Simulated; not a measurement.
**CdSn2: relaxing cell and atoms**

Wanted: the geometry at rest of CdSn2 (a structure type of another compound, with these elements put in), relaxing cell and atoms, and its electronic structure there.

Program: an electronic-structure code. Level of theory: DFT, r2SCAN, no spin polarisation, plane waves, PAW. These are calculated values, not measurements.

## (1) The structure

Symmetry: I4/mcm, No. 140, tetragonal system. Conventional cell: a = 6.942 Å, b = 6.942 Å, c = 5.653 Å, α = 90.00°, β = 90.00°, γ = 90.00°. Sn (site symmetry m2m) is surrounded by 4 Cd at 2.96 Å and 3 Sn at 3.16 to 3.32 Å. Cd (site symmetry 422) is surrounded by 2 Cd at 2.83 Å and 8 Sn at 2.96 Å.

The coordinates stand in the input below.

The first density is read from a saved solution for the starting cell.

## (2) The walk to rest

input.yaml

```yaml
crystal:
  lattice:
    - [0.0, 0.0, 5.652876]
    - [3.470887, -3.470887, 2.826438]
    - [3.470887, 3.470887, -2.826438]
  atoms:
    - { symbol: Sn, position: [0.66112, 0.5, 0.82224] }
    - { symbol: Sn, position: [0.16112, 0.17776, 0.5] }
    - { symbol: Sn, position: [0.33888, 0.5, 0.17776] }
    - { symbol: Sn, position: [0.83888, 0.82224, 0.5] }
    - { symbol: Cd, position: [0.25, 0.0, 0.0] }
    - { symbol: Cd, position: [0.75, 0.0, 0.0] }
  symmetry: { tolerance: 0.0003 }
kpoints:
  mp_grid: { grid: [7, 7, 7], shift: [0, 0, 0] }
magnetization:
  spin_polarized: false
scf:
  occupations: { method: fermi_dirac }
  lower_state_search: "off"
hamiltonian:
  pseudopotentials: { kind: paw }
  xc: r2scan
basis:
  ecutwfc: 500
  fft_grid_basis: typed
relax:
  max_steps: 60
  cell: { p_target: 0.0 }
output:
  forces: true
  stress: true
  eigenvalues: true
  bader: true
  populations: true
  elf: true
  write_potential: true
  volumetric_format: npy
  dos:
    e_range: [-12, 8]
    de: 0.05
    projected: { site_lists: { Cd: [Cd], Sn: [Sn] } }
  write_density: true
checkpoint:
  read: saved_state
```

Started as:

```bash
dft run input.yaml --threads 2 --pin off --max-ram 2560MiB --backend cpu --events-out ev --progress --plain --runs-dir out
```

Output:

```text
Warning: RAYON_NUM_THREADS=2 ignored (pool sized by the plan → 2); use --threads N
Engine: dft, x86_64-unknown-linux-gnu
Pseudopotentials: kind: paw
Pseudopotential: Sn, paw, valence charge 14, recommended cutoff 500 eV (meta_gga), Sn.paw
Pseudopotential: Cd, paw, valence charge 20, recommended cutoff 500 eV (meta_gga), Cd.paw
Functional definition: r2SCAN
  parameter k0 = 0.174
  parameter k1 = 0.065
  parameter a1 = 4.9479
  exchange = r2scan_x(k0 = k0, k1 = k1, a1 = a1)
  correlation = r2scan_c
Crystal: 6 atoms, lattice volume = 136.201 Å³
Basis set: ecut = 500 eV, 3491 PW (Γ), exchange–correlation on 180×180×180 points (64 copies of the dense FFT grid, shifted against one another)
Bands: 58, of which v1, the nominal top of the filled ones, is band 48 counted from 1 (47 counted from 0)
Symmetry: 16 space group operations
Space group: I4/mcm (ITA 140), of the structure as read, at distance tolerance 1.5e-3 Å
k-points: 40 of 343
Non-local potential: Sn, projectors of the file, l = 0: 2, l = 1: 2, l = 2: 2, l = 3: 2
Non-local potential: Cd, projectors of the file, l = 0: 3, l = 1: 2, l = 2: 2, l = 3: 1
PAW form: soft (Blöchl's): semilocal exchange-correlation on the pseudo side does not see the compensation charge
PAW frozen core: Sn, regenerated for the run's functional (the file was generated under x = pbe(κ = 0.804, μ = 0.2195149727645171), c = pbe(β = 0.06672455060314922))
PAW frozen core: Cd, regenerated for the run's functional (the file was generated under x = pbe(κ = 0.804, μ = 0.2195149727645171), c = pbe(β = 0.06672455060314922))
PAW one-centre angular grid: Sn, 590 points (default); XC on 249 of its mesh's 2787 points in the sphere
PAW one-centre angular grid: Cd, 590 points (default); XC on 160 Gauss nodes
Initial density: read from a saved state, or passed on in memory by an earlier SCF of this step, an earlier step, the calling program or the single point that the run made first
Initial wavefunctions: pseudopotential atomic-orbital guess
Functional: x = r2scan, c = r2scan; τ floored in thin density (d = 2e-4 eV/Å³)
iter 1 solved again at ethr=1.37e-6 eV; its pass at ethr=3.10e-3 eV (dr2=1.31e-3 eV) is discarded
SCF iter   1: F=-40688.974060 eV  HF=-40688.974301 eV  |F-HF|=2.42e-4  |Δ(HF+E_count)|=         —  Δρ=6.96e-4  dr2=1.37e-3  dr2_τ=1.59e-4  ethr=1.37e-6  ⟨swp⟩=3.2  Hψ=14466  notcnv=0
preconditioner: auto → Kerker (q_TF=auto, 2.574 Å⁻¹)  [metal: Δε(μ)=0.100 eV  Ē_g=18.442 eV  σ=0.100 eV  W_gap=0.24  n_scr=46 (ndim 8)  ℏωp=28.5 eV  f_vac=0.000  D(μ)=1.88/eV (n_scr^D=12)]
SCF iter   2: F=-40688.974512 eV  HF=-40688.974727 eV  |F-HF|=2.15e-4  |Δ(HF+E_count)|=   4.26e-4  Δρ=4.54e-4  dr2=5.94e-4  dr2_τ=5.02e-6  ethr=1.37e-6  ⟨swp⟩=2.0  Hψ=3031  notcnv=0
SCF iter   3: F=-40688.974737 eV  HF=-40688.974742 eV  |F-HF|=5.51e-6  |Δ(HF+E_count)|=   1.54e-5  Δρ=9.95e-5  dr2=3.34e-5  dr2_τ=1.01e-6  ethr=6.18e-7  ⟨swp⟩=2.2  Hψ=3624  notcnv=0
SCF iter   4: F=-40688.974795 eV  HF=-40688.974793 eV  |F-HF|=1.91e-6  |Δ(HF+E_count)|=   5.06e-5  Δρ=4.50e-5  dr2=3.27e-6  dr2_τ=5.13e-8  ethr=3.48e-8  ⟨swp⟩=2.0  Hψ=2949  notcnv=0
SCF iter   5: F=-40688.974796 eV  HF=-40688.974796 eV  |F-HF|=1.12e-7  |Δ(HF+E_count)|=   2.67e-6  Δρ=1.27e-5  dr2=2.80e-7  dr2_τ=7.49e-9  ethr=3.41e-9  ⟨swp⟩=2.9  Hψ=4472  notcnv=0
SCF iter   6: F=-40688.974796 eV  HF=-40688.974796 eV  |F-HF|=2.11e-8  |Δ(HF+E_count)|=   1.91e-7  Δρ=5.36e-6  dr2=4.15e-8  dr2_τ=1.09e-9  ethr=1.04e-10  ⟨swp⟩=10.6  Hψ=14744  notcnv=0
SCF 1 converged in 6 iterations: F = -40688.974796 eV  dr2 = 4.15e-8
relax step   1: F+E_penalty+E_count = -40688.97479587 eV  Δ(F+E_penalty+E_count) = +0.000e0 eV  max|allowed force component| = 5.005e-1 eV/Å  Δτ_max = 0.0000 Å  P = +11.786 GPa  Ω = 136.201 Å³  (6 SCF iters, dr2 threshold 1.00e-7 eV, accepted)
Crystal: 6 atoms, lattice volume = 157.084 Å³
Basis set: ecut = 500 eV, 3999 PW (Γ), exchange–correlation on 180×180×180 points (64 copies of the dense FFT grid, shifted against one another)
Initial density: handed on by an earlier stage of this run
Initial wavefunctions: those handed on with the density
iter 1 solved again at ethr=1.20e-4 eV; its pass at ethr=3.10e-3 eV (dr2=1.15e-1 eV) is discarded
SCF iter   1: F=-40689.623098 eV  HF=-40687.432694 eV  |F-HF|=2.19e0  |Δ(HF+E_count)|=         —  Δρ=8.33e-3  dr2=1.15e-1  dr2_τ=1.65e0  ethr=1.20e-4  ⟨swp⟩=1.4  Hψ=13920  notcnv=0
preconditioner: auto → Kerker (q_TF=auto, 2.513 Å⁻¹)  [metal: Δε(μ)=0.043 eV  Ē_g=17.927 eV  σ=0.100 eV  W_gap=0.11  n_scr=46 (ndim 8)  ℏωp=26.5 eV  f_vac=0.000  D(μ)=1.75/eV (n_scr^D=12)]
SCF iter   2: F=-40689.778274 eV  HF=-40689.786787 eV  |F-HF|=8.51e-3  |Δ(HF+E_count)|=    2.35e0  Δρ=3.48e-3  dr2=2.30e-2  dr2_τ=9.93e-4  ethr=1.20e-4  ⟨swp⟩=3.1  Hψ=5087  notcnv=0
SCF iter   3: F=-40689.783844 eV  HF=-40689.787236 eV  |F-HF|=3.39e-3  |Δ(HF+E_count)|=   4.49e-4  Δρ=2.37e-3  dr2=1.19e-2  dr2_τ=1.29e-4  ethr=2.40e-5  ⟨swp⟩=1.2  Hψ=2694  notcnv=0  defer=1
SCF iter   4: F=-40689.788589 eV  HF=-40689.788513 eV  |F-HF|=7.54e-5  |Δ(HF+E_count)|=   1.28e-3  Δρ=4.26e-4  dr2=3.06e-4  dr2_τ=2.25e-5  ethr=1.24e-5  ⟨swp⟩=2.0  Hψ=4052  notcnv=0  defer=1
SCF iter   5: F=-40689.788784 eV  HF=-40689.788796 eV  |F-HF|=1.14e-5  |Δ(HF+E_count)|=   2.82e-4  Δρ=2.36e-4  dr2=9.98e-5  dr2_τ=1.25e-6  ethr=3.18e-7  ⟨swp⟩=2.0  Hψ=3930  notcnv=0  defer=1
SCF iter   6: F=-40689.788817 eV  HF=-40689.788828 eV  |F-HF|=1.17e-5  |Δ(HF+E_count)|=   3.27e-5  Δρ=8.67e-5  dr2=2.33e-5  dr2_τ=3.38e-7  ethr=1.04e-7  ⟨swp⟩=2.0  Hψ=3090  notcnv=0  defer=1
SCF iter   7: F=-40689.788826 eV  HF=-40689.788828 eV  |F-HF|=1.89e-6  |Δ(HF+E_count)|=   2.32e-7  Δρ=3.44e-5  dr2=3.75e-6  dr2_τ=3.07e-8  ethr=2.43e-8  ⟨swp⟩=2.6  Hψ=3864  notcnv=0  defer=1
SCF iter   8: F=-40689.788828 eV  HF=-40689.788828 eV  |F-HF|=3.18e-7  |Δ(HF+E_count)|=   2.62e-7  Δρ=1.32e-5  dr2=5.45e-7  dr2_τ=2.05e-9  ethr=6.25e-10  ⟨swp⟩=10.9  Hψ=16372  notcnv=0
SCF 2 converged in 8 iterations: F = -40689.788828 eV  dr2 = 5.45e-7
relax step   2: F+E_penalty+E_count = -40689.78882764 eV  Δ(F+E_penalty+E_count) = -8.140e-1 eV  max|allowed force component| = 9.989e-2 eV/Å  Δτ_max = 0.0862 Å  P = +0.210 GPa  Ω = 157.084 Å³  energy of the carried Pulay correction = -4.846e-3 eV  (8 SCF iters, dr2 threshold 6.00e-7 eV, accepted)
Crystal: 6 atoms, lattice volume = 157.518 Å³
Basis set: ecut = 500 eV, 4015 PW (Γ), exchange–correlation on 180×180×180 points (64 copies of the dense FFT grid, shifted against one another)
iter 1 solved again at ethr=9.85e-7 eV; its pass at ethr=3.10e-3 eV (dr2=9.46e-4 eV) is discarded
SCF iter   1: F=-40689.797905 eV  HF=-40689.756956 eV  |F-HF|=4.09e-2  |Δ(HF+E_count)|=         —  Δρ=5.94e-4  dr2=9.40e-4  dr2_τ=2.98e-2  ethr=9.85e-7  ⟨swp⟩=2.1  Hψ=12065  notcnv=0
preconditioner: auto → Kerker (q_TF=auto, 2.512 Å⁻¹)  [metal: Δε(μ)=0.065 eV  Ē_g=17.810 eV  σ=0.100 eV  W_gap=0.16  n_scr=46 (ndim 8)  ℏωp=26.5 eV  f_vac=0.000  D(μ)=1.68/eV (n_scr^D=12)]
SCF iter   2: F=-40689.801229 eV  HF=-40689.801165 eV  |F-HF|=6.34e-5  |Δ(HF+E_count)|=   4.42e-2  Δρ=6.74e-4  dr2=6.60e-4  dr2_τ=1.17e-5  ethr=9.79e-7  ⟨swp⟩=3.0  Hψ=5044  notcnv=0
SCF iter   3: F=-40689.801312 eV  HF=-40689.801265 eV  |F-HF|=4.71e-5  |Δ(HF+E_count)|=   9.92e-5  Δρ=5.31e-4  dr2=4.01e-4  dr2_τ=3.18e-6  ethr=6.88e-7  ⟨swp⟩=1.0  Hψ=2480  notcnv=0
SCF iter   4: F=-40689.801442 eV  HF=-40689.801371 eV  |F-HF|=7.12e-5  |Δ(HF+E_count)|=   1.06e-4  Δρ=4.08e-4  dr2=2.00e-4  dr2_τ=2.39e-6  ethr=4.18e-7  ⟨swp⟩=1.0  Hψ=2321  notcnv=0
SCF iter   5: F=-40689.801470 eV  HF=-40689.801417 eV  |F-HF|=5.31e-5  |Δ(HF+E_count)|=   4.60e-5  Δρ=2.75e-4  dr2=8.14e-5  dr2_τ=1.40e-6  ethr=2.08e-7  ⟨swp⟩=2.1  Hψ=2622  notcnv=0
SCF iter   6: F=-40689.801377 eV  HF=-40689.801540 eV  |F-HF|=1.63e-4  |Δ(HF+E_count)|=   1.23e-4  Δρ=3.53e-4  dr2=3.46e-4  dr2_τ=1.33e-6  ethr=8.48e-8  ⟨swp⟩=2.6  Hψ=4013  notcnv=0  recentre
SCF iter   7: F=-40689.801454 eV  HF=-40689.801505 eV  |F-HF|=5.05e-5  |Δ(HF+E_count)|=   3.50e-5  Δρ=1.64e-4  dr2=9.72e-5  dr2_τ=4.53e-7  ethr=8.48e-8  ⟨swp⟩=2.0  Hψ=3928  notcnv=0
SCF iter   8: F=-40689.801470 eV  HF=-40689.801499 eV  |F-HF|=2.98e-5  |Δ(HF+E_count)|=   5.35e-6  Δρ=1.34e-4  dr2=5.76e-5  dr2_τ=1.42e-7  ethr=8.48e-8  ⟨swp⟩=1.0  Hψ=2320  notcnv=0
SCF iter   9: F=-40689.801488 eV  HF=-40689.801491 eV  |F-HF|=3.28e-6  |Δ(HF+E_count)|=   8.10e-6  Δρ=4.54e-5  dr2=6.71e-6  dr2_τ=1.44e-8  ethr=6.00e-8  ⟨swp⟩=3.0  Hψ=3929  notcnv=0
SCF iter  10: F=-40689.801490 eV  HF=-40689.801490 eV  |F-HF|=5.54e-9  |Δ(HF+E_count)|=   9.44e-7  Δρ=5.82e-6  dr2=1.11e-7  dr2_τ=6.34e-10  ethr=6.25e-10  ⟨swp⟩=8.2  Hψ=15923  notcnv=0
SCF 3 converged in 10 iterations: F = -40689.801490 eV  dr2 = 1.11e-7
relax step   3: F+E_penalty+E_count = -40689.80149024 eV  Δ(F+E_penalty+E_count) = -1.266e-2 eV  max|allowed force component| = 3.624e-2 eV/Å  Δτ_max = 0.0242 Å  P = +0.011 GPa  Ω = 157.518 Å³  energy of the carried Pulay correction = -4.939e-3 eV  (10 SCF iters, dr2 threshold 6.00e-7 eV, accepted)
Crystal: 6 atoms, lattice volume = 157.696 Å³
Basis set: ecut = 500 eV, 4007 PW (Γ), exchange–correlation on 180×180×180 points (64 copies of the dense FFT grid, shifted against one another)
iter 1 solved again at ethr=1.40e-6 eV; its pass at ethr=3.10e-3 eV (dr2=1.34e-3 eV) is discarded
SCF iter   1: F=-40689.803944 eV  HF=-40689.761738 eV  |F-HF|=4.22e-2  |Δ(HF+E_count)|=         —  Δρ=7.24e-4  dr2=1.37e-3  dr2_τ=3.16e-2  ethr=1.40e-6  ⟨swp⟩=2.1  Hψ=12525  notcnv=0
preconditioner: auto → Kerker (q_TF=auto, 2.512 Å⁻¹)  [metal: Δε(μ)=0.046 eV  Ē_g=17.808 eV  σ=0.100 eV  W_gap=0.11  n_scr=46 (ndim 8)  ℏωp=26.4 eV  f_vac=0.000  D(μ)=1.70/eV (n_scr^D=12)]
SCF iter   2: F=-40689.807506 eV  HF=-40689.807396 eV  |F-HF|=1.10e-4  |Δ(HF+E_count)|=   4.57e-2  Δρ=5.76e-4  dr2=4.59e-4  dr2_τ=1.15e-5  ethr=1.40e-6  ⟨swp⟩=3.0  Hψ=4944  notcnv=0
SCF iter   3: F=-40689.807590 eV  HF=-40689.807527 eV  |F-HF|=6.29e-5  |Δ(HF+E_count)|=   1.31e-4  Δρ=4.32e-4  dr2=2.55e-4  dr2_τ=2.43e-6  ethr=4.78e-7  ⟨swp⟩=1.4  Hψ=2506  notcnv=0
SCF iter   4: F=-40689.807665 eV  HF=-40689.807619 eV  |F-HF|=4.68e-5  |Δ(HF+E_count)|=   9.14e-5  Δρ=2.67e-4  dr2=9.08e-5  dr2_τ=1.12e-6  ethr=2.66e-7  ⟨swp⟩=2.0  Hψ=2487  notcnv=0
SCF iter   5: F=-40689.807675 eV  HF=-40689.807695 eV  |F-HF|=1.94e-5  |Δ(HF+E_count)|=   7.61e-5  Δρ=1.30e-4  dr2=4.65e-5  dr2_τ=2.07e-7  ethr=9.45e-8  ⟨swp⟩=2.0  Hψ=3964  notcnv=0
SCF iter   6: F=-40689.807681 eV  HF=-40689.807693 eV  |F-HF|=1.21e-5  |Δ(HF+E_count)|=   1.81e-6  Δρ=1.03e-4  dr2=2.91e-5  dr2_τ=1.15e-7  ethr=4.84e-8  ⟨swp⟩=1.0  Hψ=2320  notcnv=0
SCF iter   7: F=-40689.807687 eV  HF=-40689.807690 eV  |F-HF|=3.08e-6  |Δ(HF+E_count)|=   2.43e-6  Δρ=5.47e-5  dr2=8.24e-6  dr2_τ=3.41e-8  ethr=3.03e-8  ⟨swp⟩=1.5  Hψ=2347  notcnv=0
SCF iter   8: F=-40689.807690 eV  HF=-40689.807690 eV  |F-HF|=2.75e-7  |Δ(HF+E_count)|=   5.79e-7  Δρ=1.79e-5  dr2=8.64e-7  dr2_τ=3.56e-9  ethr=8.58e-9  ⟨swp⟩=2.4  Hψ=3148  notcnv=0
SCF iter   9: F=-40689.807690 eV  HF=-40689.807690 eV  |F-HF|=8.06e-8  |Δ(HF+E_count)|=   9.44e-9  Δρ=8.93e-6  dr2=2.27e-7  dr2_τ=8.45e-10  ethr=3.60e-10  ⟨swp⟩=9.5  Hψ=14159  notcnv=0
SCF 4 converged in 9 iterations: F = -40689.807690 eV  dr2 = 2.27e-7
relax step   4: F+E_penalty+E_count = -40689.80768978 eV  Δ(F+E_penalty+E_count) = -6.200e-3 eV  max|allowed force component| = 1.513e-2 eV/Å  Δτ_max = 0.0208 Å  P = -0.065 GPa  Ω = 157.696 Å³  energy of the carried Pulay correction = -4.977e-3 eV  (9 SCF iters, dr2 threshold 3.46e-7 eV, accepted)
Crystal: 6 atoms, lattice volume = 157.602 Å³
iter 1 solved again at ethr=6.59e-7 eV; its pass at ethr=3.10e-3 eV (dr2=6.33e-4 eV) is discarded
SCF iter   1: F=-40689.808612 eV  HF=-40689.797707 eV  |F-HF|=1.09e-2  |Δ(HF+E_count)|=         —  Δρ=5.26e-4  dr2=5.82e-4  dr2_τ=8.90e-3  ethr=6.59e-7  ⟨swp⟩=2.6  Hψ=12558  notcnv=0
preconditioner: auto → Kerker (q_TF=auto, 2.512 Å⁻¹)  [metal: Δε(μ)=0.035 eV  Ē_g=17.807 eV  σ=0.100 eV  W_gap=0.09  n_scr=46 (ndim 8)  ℏωp=26.5 eV  f_vac=0.000  D(μ)=1.73/eV (n_scr^D=12)]
SCF iter   2: F=-40689.809471 eV  HF=-40689.809435 eV  |F-HF|=3.61e-5  |Δ(HF+E_count)|=   1.17e-2  Δρ=1.79e-4  dr2=4.11e-5  dr2_τ=3.02e-6  ethr=6.06e-7  ⟨swp⟩=2.8  Hψ=4590  notcnv=0
SCF iter   3: F=-40689.809559 eV  HF=-40689.809547 eV  |F-HF|=1.17e-5  |Δ(HF+E_count)|=   1.13e-4  Δρ=1.08e-4  dr2=1.88e-5  dr2_τ=6.20e-7  ethr=4.28e-8  ⟨swp⟩=2.0  Hψ=3116  notcnv=0
SCF iter   4: F=-40689.809563 eV  HF=-40689.809563 eV  |F-HF|=5.93e-7  |Δ(HF+E_count)|=   1.55e-5  Δρ=2.73e-5  dr2=1.57e-6  dr2_τ=1.62e-8  ethr=1.96e-8  ⟨swp⟩=2.0  Hψ=3130  notcnv=0
SCF iter   5: F=-40689.809564 eV  HF=-40689.809564 eV  |F-HF|=1.14e-7  |Δ(HF+E_count)|=   7.67e-7  Δρ=1.45e-5  dr2=4.22e-7  dr2_τ=3.00e-9  ethr=2.59e-10  ⟨swp⟩=11.7  Hψ=16804  notcnv=0
SCF iter   6: F=-40689.809564 eV  HF=-40689.809564 eV  |F-HF|=1.91e-8  |Δ(HF+E_count)|=   1.40e-7  Δρ=7.20e-6  dr2=1.08e-7  dr2_τ=5.75e-10  ethr=2.59e-10  ⟨swp⟩=8.7  Hψ=13293  notcnv=0
SCF 5 converged in 6 iterations: F = -40689.809564 eV  dr2 = 1.08e-7
relax step   5: F+E_penalty+E_count = -40689.80956378 eV  Δ(F+E_penalty+E_count) = -1.874e-3 eV  max|allowed force component| = 2.305e-3 eV/Å  Δτ_max = 0.0010 Å  P = -0.039 GPa  Ω = 157.602 Å³  energy of the carried Pulay correction = -4.957e-3 eV  (6 SCF iters, dr2 threshold 2.48e-7 eV, accepted)
Crystal: 6 atoms, lattice volume = 157.457 Å³
iter 1 solved again at ethr=9.36e-9 eV; its pass at ethr=3.10e-3 eV (dr2=8.98e-6 eV) is discarded
SCF iter   1: F=-40689.809522 eV  HF=-40689.809287 eV  |F-HF|=2.35e-4  |Δ(HF+E_count)|=         —  Δρ=6.80e-5  dr2=9.39e-6  dr2_τ=1.67e-4  ethr=9.36e-9  ⟨swp⟩=3.2  Hψ=11851  notcnv=0
preconditioner: auto → Kerker (q_TF=auto, 2.512 Å⁻¹)  [metal: Δε(μ)=0.047 eV  Ē_g=17.811 eV  σ=0.100 eV  W_gap=0.12  n_scr=46 (ndim 8)  ℏωp=26.5 eV  f_vac=0.000  D(μ)=1.74/eV (n_scr^D=12)]
```

(Continued in part 2 of 2.)

The run behind this (6 atoms in its input) took 2.4 min (wall time) on 2 threads of Intel Xeon 6975P-C (Granite Rapids), with a peak memory of 1 GiB. The host was shared, so the time is rough. The program was a development build.
